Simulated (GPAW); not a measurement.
# NbSi (Fm-3m) in GPAW: further runs

One crystal, NbSi, is run at these levels: AM05, PW91, SCAN, RPBE; tasks: relaxation of cell and atoms.

Program: GPAW 26.7.0. These are calculated values, not measurements. Logs are shortened: lines on timing, memory, paths and dates and some standing lists are left out, and cuts for length are marked. The log counts tension as positive stress, the text compression.

## Step 1: The structure

It takes space group Fm-3m (No. 225, cubic). Conventional cell: a = 5.148 Å, b = 5.148 Å, c = 5.148 Å, α = 90.00°, β = 90.00°, γ = 90.00°. Around Nb (site symmetry m-3m) lie 6 Si at 2.57 Å. Si (site symmetry m-3m) has 6 Nb at 2.57 Å as nearest neighbours.

The cell was built by a generator and needn't be a form met in nature.

## Step 2: Relaxation of cell and atoms, AM05

Input file run.py:

```python
from ase.filters import FrechetCellFilter
from ase.io import read, write
from ase.optimize import BFGS
from gpaw import GPAW, PW, setup_paths

setup_paths.insert(0, '.')

atoms = read('NbSi.xyz')

calc = GPAW(mode=PW(600),
            xc='AM05',
            kpts={'size': (8, 8, 8), 'gamma': True},
            occupations={'name': 'fermi-dirac', 'width': 0.05},
            nbands=19,
            convergence={'density': 1e-05, 'energy': 1e-05},
            maxiter=150,
            txt='gpaw.txt')
atoms.calc = calc
opt = BFGS(FrechetCellFilter(atoms), trajectory='relax.traj', logfile='-')
done = opt.run(fmax=0.02, steps=60)
calc.write('gs.gpw')
write('result.traj', atoms)
print('Converged:', done)
print('Cell:', atoms.cell.cellpar().round(4))
print('Volume:', round(atoms.get_volume(), 4))
print(atoms.get_scaled_positions().round(5))
```

Input file NbSi.xyz:

```xyz
2
Lattice="0.0000000000 2.5738300000 2.5738300000 2.5738300000 0.0000000000 2.5738300000 2.5738300000 2.5738300000 0.0000000000" Properties=species:S:1:pos:R:3 pbc="T T T"
Nb     0.0000000000      0.0000000000      0.0000000000
Si     2.5738300000      2.5738300000      2.5738300000
```

Potentials or basis: PAW data sets generated in the run's folder for this functional, pw.

Run with:

```
gpaw-setup -f AM05 Nb Si
OMP_NUM_THREADS=1 python run.py
```

gpaw.txt:

```text
__  _  _
 | _ |_)|_||  |
 |__||  | ||/\| - 26.7.0

Input parameters:
  mode=PW(ecut=600.0),
  convergence={'density': 1e-05, 'energy': 1e-05},
  kpts=MonkhorstPack(size=(8, 8, 8), gamma=True),
  maxiter=150,
  nbands=19,
  occupations=Occupations(name='fermi-dirac', width=0.05),
  xc=XC(name='AM05')

Diagonalizing LCAO Hamiltonian
Converting LCAO to pw mode

               Si

       Nb

Atoms  # Å, Bohr magnetons
|   | symbol |        x |        y |        z |    initial magnetic moments |
|---|--------|----------|----------|----------|-----------------------------|
| 0 |     Nb | 0.000000 | 0.000000 | 0.000000 | ( 0.0000,  0.0000,  0.0000) |
| 1 |     Si | 2.573830 | 2.573830 | 2.573830 | ( 0.0000,  0.0000,  0.0000) |

Unit cell  # Å
| periodic |        x |        y |        z |  lengths |    angles |
|----------|----------|----------|----------|----------|-----------|
|      yes | 0.000000 | 2.573830 | 2.573830 | 3.639945 | 60.000000 |
|      yes | 2.573830 | 0.000000 | 2.573830 | 3.639945 | 60.000000 |
|      yes | 2.573830 | 2.573830 | 0.000000 | 3.639945 | 60.000000 |

Number of symmetries: 48
Symmetry operations  # r_c * U_cc + t_c -> r_c
|    | kind |            matrix            |
|----|------|------------------------------|
|  0 |  σ   |  1, 0, 0,  1, 0,-1,  1,-1, 0 |
|  1 |  C2  |  1, 0, 0,  1,-1, 0,  1, 0,-1 |
|  2 |  E   |  1, 0, 0,  0, 1, 0,  0, 0, 1 |
|  3 |  σ   |  1, 0, 0,  0, 0, 1,  0, 1, 0 |
|  4 |  C4  |  1, 0,-1,  1, 0, 0,  1,-1, 0 |
|  5 |  S6  |  1, 0,-1,  1,-1, 0,  1, 0, 0 |
|  6 |  σ   |  1, 0,-1,  0, 1,-1,  0, 0,-1 |
|  7 |  C3  |  1, 0,-1,  0, 0,-1,  0, 1,-1 |
|  8 |  S6  |  1,-1, 0,  1, 0, 0,  1, 0,-1 |
|  9 |  C4  |  1,-1, 0,  1, 0,-1,  1, 0, 0 |
| 10 |  C3  |  1,-1, 0,  0,-1, 1,  0,-1, 0 |
| 11 |  σ   |  1,-1, 0,  0,-1, 0,  0,-1, 1 |
| 12 |  σ   |  0, 1, 0,  1, 0, 0,  0, 0, 1 |
| 13 |  C4  |  0, 1, 0,  0, 1,-1, -1, 1, 0 |
| 14 |  C3  |  0, 1, 0,  0, 0, 1,  1, 0, 0 |
| 15 |  S6  |  0, 1, 0, -1, 1, 0,  0, 1,-1 |
| 16 |  C2  |  0, 1,-1,  1, 0,-1,  0, 0,-1 |
| 17 |  σ   |  0, 1,-1,  0, 1, 0, -1, 1, 0 |
| 18 |  S4  |  0, 1,-1,  0, 0,-1,  1, 0,-1 |
| 19 |  C4  |  0, 1,-1, -1, 1, 0,  0, 1, 0 |
| 20 |  C3  |  0, 0, 1,  1, 0, 0,  0, 1, 0 |
| 21 |  σ   |  0, 0, 1,  0, 1, 0,  1, 0, 0 |
[... 194 lines left out ...]
|        ... |               |           |
|          2 |       -21.344 |     2.000 |
|          3 |       -21.344 |     2.000 |
|          4 |        -0.741 |     2.000 |
|          5 |         8.655 |     2.000 |
|          6 |         8.655 |     2.000 |
|          7 |         8.655 |     2.000 |
[... 9 lines left out ...]
|         17 |        23.210 |     0.000 |
|         18 |        26.962 |     0.000 |

No gap
No difference between direct/indirect transitions

Stress tensor  # eV/Ang^3
|         x |        y |         z |
|-----------|----------|-----------|
|  0.033071 | 0.000000 | -0.000000 |
|  0.000000 | 0.033071 |  0.000000 |
| -0.000000 | 0.000000 |  0.033071 |

Forces  # eV/Ang
|       x |        y |        z |
|---------|----------|----------|
| 0.00000 | -0.00000 |  0.00000 |  # Nb   0
| 0.00000 | -0.00000 | -0.00000 |  # Si   1

Interpolating wave functions to new cell

               Si

       Nb

Atoms  # Å, Bohr magnetons
|   | symbol |        x |         y |        z |    initial magnetic moments |
|---|--------|----------|-----------|----------|-----------------------------|
| 0 |     Nb | 0.000000 | -0.000000 | 0.000000 | ( 0.0000,  0.0000,  0.0000) |
| 1 |     Si | 2.563484 |  2.563484 | 2.563484 | ( 0.0000,  0.0000,  0.0000) |

Unit cell  # Å
| periodic |        x |         y |         z |  lengths |    angles |
|----------|----------|-----------|-----------|----------|-----------|
|      yes | 0.000000 |  2.563484 |  2.563484 | 3.625314 | 60.000000 |
|      yes | 2.563484 | -0.000000 |  2.563484 | 3.625314 | 60.000000 |
|      yes | 2.563484 |  2.563484 | -0.000000 | 3.625314 | 60.000000 |

Number of symmetries: 48
Symmetry operations  # r_c * U_cc + t_c -> r_c
|    | kind |            matrix            |
|----|------|------------------------------|
|  0 |  σ   |  1, 0, 0,  1, 0,-1,  1,-1, 0 |
|  1 |  C2  |  1, 0, 0,  1,-1, 0,  1, 0,-1 |
|  2 |  E   |  1, 0, 0,  0, 1, 0,  0, 0, 1 |
|  3 |  σ   |  1, 0, 0,  0, 0, 1,  0, 1, 0 |
|  4 |  C4  |  1, 0,-1,  1, 0, 0,  1,-1, 0 |
|  5 |  S6  |  1, 0,-1,  1,-1, 0,  1, 0, 0 |
|  6 |  σ   |  1, 0,-1,  0, 1,-1,  0, 0,-1 |
|  7 |  C3  |  1, 0,-1,  0, 0,-1,  0, 1,-1 |
|  8 |  S6  |  1,-1, 0,  1, 0, 0,  1, 0,-1 |
|  9 |  C4  |  1,-1, 0,  1, 0,-1,  1, 0, 0 |
| 10 |  C3  |  1,-1, 0,  0,-1, 1,  0,-1, 0 |
| 11 |  σ   |  1,-1, 0,  0,-1, 0,  0,-1, 1 |
| 12 |  σ   |  0, 1, 0,  1, 0, 0,  0, 0, 1 |
| 13 |  C4  |  0, 1, 0,  0, 1,-1, -1, 1, 0 |
| 14 |  C3  |  0, 1, 0,  0, 0, 1,  1, 0, 0 |
| 15 |  S6  |  0, 1, 0, -1, 1, 0,  0, 1,-1 |
| 16 |  C2  |  0, 1,-1,  1, 0,-1,  0, 0,-1 |
| 17 |  σ   |  0, 1,-1,  0, 1, 0, -1, 1, 0 |
| 18 |  S4  |  0, 1,-1,  0, 0,-1,  1, 0,-1 |
| 19 |  C4  |  0, 1,-1, -1, 1, 0,  0, 1, 0 |
| 20 |  C3  |  0, 0, 1,  1, 0, 0,  0, 1, 0 |
| 21 |  σ   |  0, 0, 1,  0, 1, 0,  1, 0, 0 |
[... 152 lines left out ...]
convergence criteria:
- Maximum integral of absolute [dens]ity change: 1e-05 electrons / valence electron
- Maximum [total energy] change in last 3 cyles: 1e-05 eV / valence electron
- Maximum integral of absolute [eigenst]ate change: 4e-08 eV^2 / valence electron
maximum number of iterations: 150

SCF iterations
|iter     | |      energy | eigst |  dens |
|---------|-|-------------|-------|-------|
|iter:   1| |  -16.899388 | -1.85 |       |
|iter:   2| |  -16.897924 | -4.47 | -2.15 |
|iter:   3| |  -16.894390 | -3.78 | -2.21 |
|iter:   4| |  -16.894334 | -5.40 | -2.76 |
|iter:   5| |  -16.894396c| -5.79 | -3.19 |
|iter:   6| |  -16.894397c| -6.80 | -3.71 |
|iter:   7| |  -16.894397c| -8.11c| -4.90 |
|iter:   8| |  -16.894397c| -9.11c| -5.33c|

Converged in 8 steps
Energy contributions relative to reference atoms: (reference = -111662.475634)

Energy contributions:
  Kinetic:           5.668223
  Coulomb:          -8.815756
  Zero:             -0.084186
  External:          0.000000
  Xc:              -13.655440
  Entropy:          -0.014476
  Spinorbit:         0.000000
  ----------------------------
  Free energy:     -16.901635
  Extrapolated:    -16.894397

dipole moment: (-18.757646, -18.757646, -18.757646)  # |e|*Ang
[... 6 lines left out ...]
|        ... |               |           |
|          2 |       -21.166 |     2.000 |
|          3 |       -21.166 |     2.000 |
|          4 |        -0.649 |     2.000 |
|          5 |         8.782 |     2.000 |
|          6 |         8.782 |     2.000 |
|          7 |         8.782 |     2.000 |
[... 9 lines left out ...]
|         17 |        23.485 |     0.000 |
|         18 |        27.295 |     0.000 |

No gap
No difference between direct/indirect transitions

Stress tensor  # eV/Ang^3
|         x |         y |         z |
|-----------|-----------|-----------|
|  0.022170 | -0.000000 | -0.000000 |
| -0.000000 |  0.022170 |  0.000000 |
| -0.000000 |  0.000000 |  0.022170 |

Forces  # eV/Ang
|       x |        y |       z |
|---------|----------|---------|
| 0.00000 |  0.00000 | 0.00000 |  # Nb   0
| 0.00000 | -0.00000 | 0.00000 |  # Si   1

Interpolating wave functions to new cell

               Si

       Nb

Atoms  # Å, Bohr magnetons
|   | symbol |        x |        y |        z |    initial magnetic moments |
|---|--------|----------|----------|----------|-----------------------------|
| 0 |     Nb | 0.000000 | 0.000000 | 0.000000 | ( 0.0000,  0.0000,  0.0000) |
| 1 |     Si | 2.543311 | 2.543311 | 2.543311 | ( 0.0000,  0.0000,  0.0000) |

Unit cell  # Å
| periodic |        x |        y |        z |  lengths |    angles |
|----------|----------|----------|----------|----------|-----------|
|      yes | 0.000000 | 2.543311 | 2.543311 | 3.596786 | 60.000000 |
|      yes | 2.543311 | 0.000000 | 2.543311 | 3.596786 | 60.000000 |
|      yes | 2.543311 | 2.543311 | 0.000000 | 3.596786 | 60.000000 |

Number of symmetries: 48
Symmetry operations  # r_c * U_cc + t_c -> r_c
|    | kind |            matrix            |
|----|------|------------------------------|
|  0 |  σ   |  1, 0, 0,  1, 0,-1,  1,-1, 0 |
|  1 |  C2  |  1, 0, 0,  1,-1, 0,  1, 0,-1 |
|  2 |  E   |  1, 0, 0,  0, 1, 0,  0, 0, 1 |
|  3 |  σ   |  1, 0, 0,  0, 0, 1,  0, 1, 0 |
|  4 |  C4  |  1, 0,-1,  1, 0, 0,  1,-1, 0 |
|  5 |  S6  |  1, 0,-1,  1,-1, 0,  1, 0, 0 |
|  6 |  σ   |  1, 0,-1,  0, 1,-1,  0, 0,-1 |
|  7 |  C3  |  1, 0,-1,  0, 0,-1,  0, 1,-1 |
|  8 |  S6  |  1,-1, 0,  1, 0, 0,  1, 0,-1 |
|  9 |  C4  |  1,-1, 0,  1, 0,-1,  1, 0, 0 |
| 10 |  C3  |  1,-1, 0,  0,-1, 1,  0,-1, 0 |
| 11 |  σ   |  1,-1, 0,  0,-1, 0,  0,-1, 1 |
| 12 |  σ   |  0, 1, 0,  1, 0, 0,  0, 0, 1 |
| 13 |  C4  |  0, 1, 0,  0, 1,-1, -1, 1, 0 |
| 14 |  C3  |  0, 1, 0,  0, 0, 1,  1, 0, 0 |
| 15 |  S6  |  0, 1, 0, -1, 1, 0,  0, 1,-1 |
| 16 |  C2  |  0, 1,-1,  1, 0,-1,  0, 0,-1 |
| 17 |  σ   |  0, 1,-1,  0, 1, 0, -1, 1, 0 |
| 18 |  S4  |  0, 1,-1,  0, 0,-1,  1, 0,-1 |
| 19 |  C4  |  0, 1,-1, -1, 1, 0,  0, 1, 0 |
| 20 |  C3  |  0, 0, 1,  1, 0, 0,  0, 1, 0 |
| 21 |  σ   |  0, 0, 1,  0, 1, 0,  1, 0, 0 |
[... 192 lines left out ...]
|        ... |               |           |
|          2 |       -20.813 |     2.000 |
|          3 |       -20.813 |     2.000 |
|          4 |        -0.465 |     2.000 |
|          5 |         9.033 |     2.000 |
|          6 |         9.033 |     2.000 |
|          7 |         9.033 |     2.000 |
[... 9 lines left out ...]
|         17 |        24.033 |     0.000 |
|         18 |        27.959 |     0.000 |

No gap
No difference between direct/indirect transitions

Stress tensor  # eV/Ang^3
|         x |         y |         z |
|-----------|-----------|-----------|
| -0.000859 |  0.000000 | -0.000000 |
|  0.000000 | -0.000859 |  0.000000 |
| -0.000000 |  0.000000 | -0.000859 |

Forces  # eV/Ang
|        x |        y |        z |
|----------|----------|----------|
|  0.00000 | -0.00000 | -0.00000 |  # Nb   0
| -0.00000 | -0.00000 | -0.00000 |  # Si   1

# Writing to gs.gpw (mode='')
```

Run time: 46 s. Hardware: 1 thread of Arm Neoverse V1, shared host; peak memory 0.17 GiB.

Results:

| Property | Result |
| --- | --- |
| Free energy | -16.9101 eV |
| Relaxed volume | 16.45 Å³/atom |
| Relaxed cell | a = 3.597 Å, b = 3.597 Å, c = 3.597 Å, α = 60.00°, β = 60.00°, γ = 60.00° |
| Space group after relaxing (to 0.05 Å) | Fm-3m (No. 225) |
| Energy gained by relaxing | 10.2 meV/atom |
| Ionic steps | 3 |
| Pressure after relaxing | 0.1 GPa |
| Band gap on the k mesh | none (metal or under the smearing width) |

Step by step:
| step | energy change (eV) | largest force (eV/Å) | pressure (GPa) | volume (Å³) |
| --- | --- | --- | --- | --- |
| 1 | 0.0000 | 0.0000 | -5.30 | 34.10 |
| 2 | -0.0115 | 0.0000 | -3.55 | 33.69 |
| 3 | -0.0205 | 0.0000 | 0.14 | 32.90 |

Final structure:
```yaml
crystal:
  lattice:
    - [0.00000, 2.54331, 2.54331]
    - [2.54331, 0.00000, 2.54331]
    - [2.54331, 2.54331, 0.00000]
  atoms:
    - { symbol: Nb, position: [0.00000, 0.00000, 0.00000] }
    - { symbol: Si, position: [0.50000, 0.50000, 0.50000] }
```

Levels at points of the mesh, in eV from the Fermi level:
```tsv
k point	band 6	band 7	band 8	band 9	band 10	band 11
(0.00, 0.00, 0.00)	-1.33	-1.33	-1.33	-0.69	-0.69	2.56
(0.50, 0.50, 0.00)	-3.58	-3.38	0.09	0.09	0.44	2.07
(0.50, 0.50, 0.50)	-6.10	-3.26	-3.26	1.38	1.38	2.69
```

Caveat: the real-space grid changes only in steps as the cell moves.

## Step 3: Relaxation of cell and atoms, PW91

Changes to run.py since step 2:

```diff
@@ -10,3 +10,3 @@
 calc = GPAW(mode=PW(600),
-            xc='AM05',
+            xc='GGA_X_PW91+GGA_C_PW91',
             kpts={'size': (8, 8, 8), 'gamma': True},
```

NbSi.xyz is that of step 2.

Potentials or basis: PAW data sets generated in the run's folder for this functional, pw.

Run with:

```
gpaw-setup -f GGA_X_PW91+GGA_C_PW91 Nb Si
OMP_NUM_THREADS=1 python run.py
```

Run time: 21 s. Hardware: 1 thread of Arm Neoverse V1, shared host; peak memory 0.15 GiB.

It converged, with:

```
Free energy             : -16.1789 eV
Pressure after relaxing : 0.1 GPa
Band gap on the k mesh  : none (metal or under the smearing width)
```

Final structure:
```
Nb Si
1.0
     0.00000    2.57383    2.57383
     2.57383    0.00000    2.57383
     2.57383    2.57383    0.00000
Nb Si
1 1
Direct
  0.00000 0.00000 0.00000
  0.50000 0.50000 0.50000
```

Levels at points of the mesh, in eV from the Fermi level:
```
           k point  band 6  band 7  band 8  band 9  band 10  band 11
(0.00, 0.00, 0.00)   -1.22   -1.22   -1.22   -0.68    -0.68     2.40
(0.50, 0.50, 0.00)   -3.47   -3.12    0.03    0.03     0.37     1.95
(0.50, 0.50, 0.50)   -5.87   -3.17   -3.17    1.30     1.30     2.52
```

Caveat: the relaxation stopped at its first step, so nothing moved; the real-space grid changes only in steps as the cell moves.

## Step 4: Relaxation of cell and atoms, SCAN

Changes to run.py since step 3:

```diff
@@ -3,5 +3,3 @@
 from ase.optimize import BFGS
-from gpaw import GPAW, PW, setup_paths
-
-setup_paths.insert(0, '.')
+from gpaw import GPAW, PW
 
@@ -10,3 +8,3 @@
 calc = GPAW(mode=PW(600),
-            xc='GGA_X_PW91+GGA_C_PW91',
+            xc='MGGA_X_SCAN+MGGA_C_SCAN',
             kpts={'size': (8, 8, 8), 'gamma': True},
```

NbSi.xyz is that of step 3.

Potentials or basis: GPAW PAW data sets (gpaw-data 1.2.1), pw.

Run with:

```
OMP_NUM_THREADS=1 python run.py
```

It took 3.3 min on 1 thread of Arm Neoverse V1, shared host; peak memory 0.52 GiB.

The run converged. Its results:

* Free energy: -40.6377 eV
* Relaxed volume: 16.77 Å³/atom
* Relaxed cell: a = 3.620 Å, b = 3.620 Å, c = 3.620 Å, α = 60.00°, β = 60.00°, γ = 60.00°
* Space group after relaxing (to 0.05 Å): Fm-3m (No. 225)
* Energy gained by relaxing: 2.1 meV/atom
* Ionic steps: 3
* Pressure after relaxing: 0.0 GPa
* Band gap on the k mesh: none (metal or under the smearing width)

The path:
```tsv
step	energy change (eV)	largest force (eV/Å)	pressure (GPa)	volume (Å³)
1	0.0000	0.0000	-2.46	34.10
2	-0.0024	0.0000	-1.64	33.91
3	-0.0043	0.0000	0.02	33.54
```

Final structure:
```xyz
2
Lattice="0.0000 2.5596 2.5596 2.5596 0.0000 2.5596 2.5596 2.5596 0.0000" Properties=species:S:1:pos:R:3 pbc="T T T"
Nb    0.0000    0.0000    0.0000
Si    2.5596    2.5596    2.5596
```

Levels at points of the mesh, in eV from the Fermi level:
| k point | band 6 | band 7 | band 8 | band 9 | band 10 | band 11 | band 12 | band 13 |
| --- | --- | --- | --- | --- | --- | --- | --- | --- |
| (0.00, 0.00, 0.00) | -1.27 | -1.27 | -1.27 | -0.91 | -0.91 | 2.50 | 2.50 | 2.50 |
| (0.50, 0.50, 0.00) | -3.82 | -3.35 | -0.05 | -0.05 | 0.23 | 2.24 | 2.24 | 3.25 |
| (0.50, 0.50, 0.50) | -6.32 | -3.51 | -3.51 | 1.48 | 1.48 | 2.83 | 4.59 | 7.24 |

Caveat: the real-space grid changes only in steps as the cell moves; the PAW data sets were made with another functional, which shifts forces and pressure a little.

## Step 5: Relaxation of cell and atoms, RPBE

Changes to run.py since step 4:

```diff
@@ -8,3 +8,3 @@
 calc = GPAW(mode=PW(600),
-            xc='MGGA_X_SCAN+MGGA_C_SCAN',
+            xc='RPBE',
             kpts={'size': (8, 8, 8), 'gamma': True},
```

NbSi.xyz is that of step 4.

Potentials or basis: the program's PAW data sets (release 1.2.1) made for this functional, pw.

Run with:

```
OMP_NUM_THREADS=1 python run.py
```

Wall time 41 s (1 thread of Arm Neoverse V1, shared host); peak memory 0.17 GiB.

The run converged. Its results:

```yaml
Free_energy: -15.3599 eV
Relaxed_volume: 17.33 Å³/atom
Relaxed_cell: a = 3.660 Å, b = 3.660 Å, c = 3.660 Å, α = 60.00°, β = 60.00°, γ = 60.00°
Space_group_after_relaxing_to_0.05_Å: Fm-3m (No. 225)
Energy_gained_by_relaxing: 2.0 meV/atom
Ionic_steps: 3
Pressure_after_relaxing: 0.0 GPa
Band_gap_on_the_k_mesh: none (metal or under the smearing width)
```

The path:
| step | energy change (eV) | largest force (eV/Å) | pressure (GPa) | volume (Å³) |
| --- | --- | --- | --- | --- |
| 1 | 0.0000 | 0.0000 | 2.42 | 34.10 |
| 2 | -0.0023 | 0.0000 | 1.58 | 34.29 |
| 3 | -0.0039 | 0.0000 | 0.02 | 34.66 |

Final structure:
```
Nb Si
1.0
     0.00000    2.58771    2.58771
     2.58771    0.00000    2.58771
     2.58771    2.58771    0.00000
Nb Si
1 1
Direct
  0.00000 0.00000 0.00000
  0.50000 0.50000 0.50000
```

Levels at points of the mesh, in eV from the Fermi level:
| k point | band 5 | band 6 | band 7 | band 8 | band 9 | band 10 | band 11 | band 12 |
| --- | --- | --- | --- | --- | --- | --- | --- | --- |
| (0.00, 0.00, 0.00) | -10.58 | -1.19 | -1.19 | -1.19 | -0.67 | -0.67 | 2.38 | 2.38 |
| (0.50, 0.50, 0.00) | -8.32 | -3.50 | -3.07 | 0.00 | 0.00 | 0.37 | 1.92 | 1.92 |
| (0.50, 0.50, 0.50) | -7.23 | -5.82 | -3.13 | -3.13 | 1.28 | 1.28 | 2.48 | 4.36 |

Caveat: the real-space grid changes only in steps as the cell moves.

## Step 6: Overview

```tsv
level	potentials or basis	gap on the mesh (eV)	pressure (GPa)	relaxed volume (Å³/atom)
AM05	PAW data sets generated in the run's folder for this functional, pw	none	0.1	16.45
PW91	PAW data sets generated in the run's folder for this functional, pw	none	0.1	-
SCAN	GPAW PAW data sets (gpaw-data 1.2.1), pw	none	0.0	16.77
RPBE	the program's PAW data sets (release 1.2.1) made for this functional, pw	none	0.0	17.33
```

Alike in all rows: task relaxation of cell and atoms; no spin polarisation; cell relaxed; k mesh 8 × 8 × 8; cutoff (eV) 600; smearing fermi-dirac 0.05 eV.

Caveats: the real-space grid changes only in steps as the cell moves; the relaxation stopped at its first step, so nothing moved (some runs); the PAW data sets were made with another functional, which shifts forces and pressure a little (some runs).

Total energies depend on the potentials used, so only differences within one code and one set of settings carry meaning.
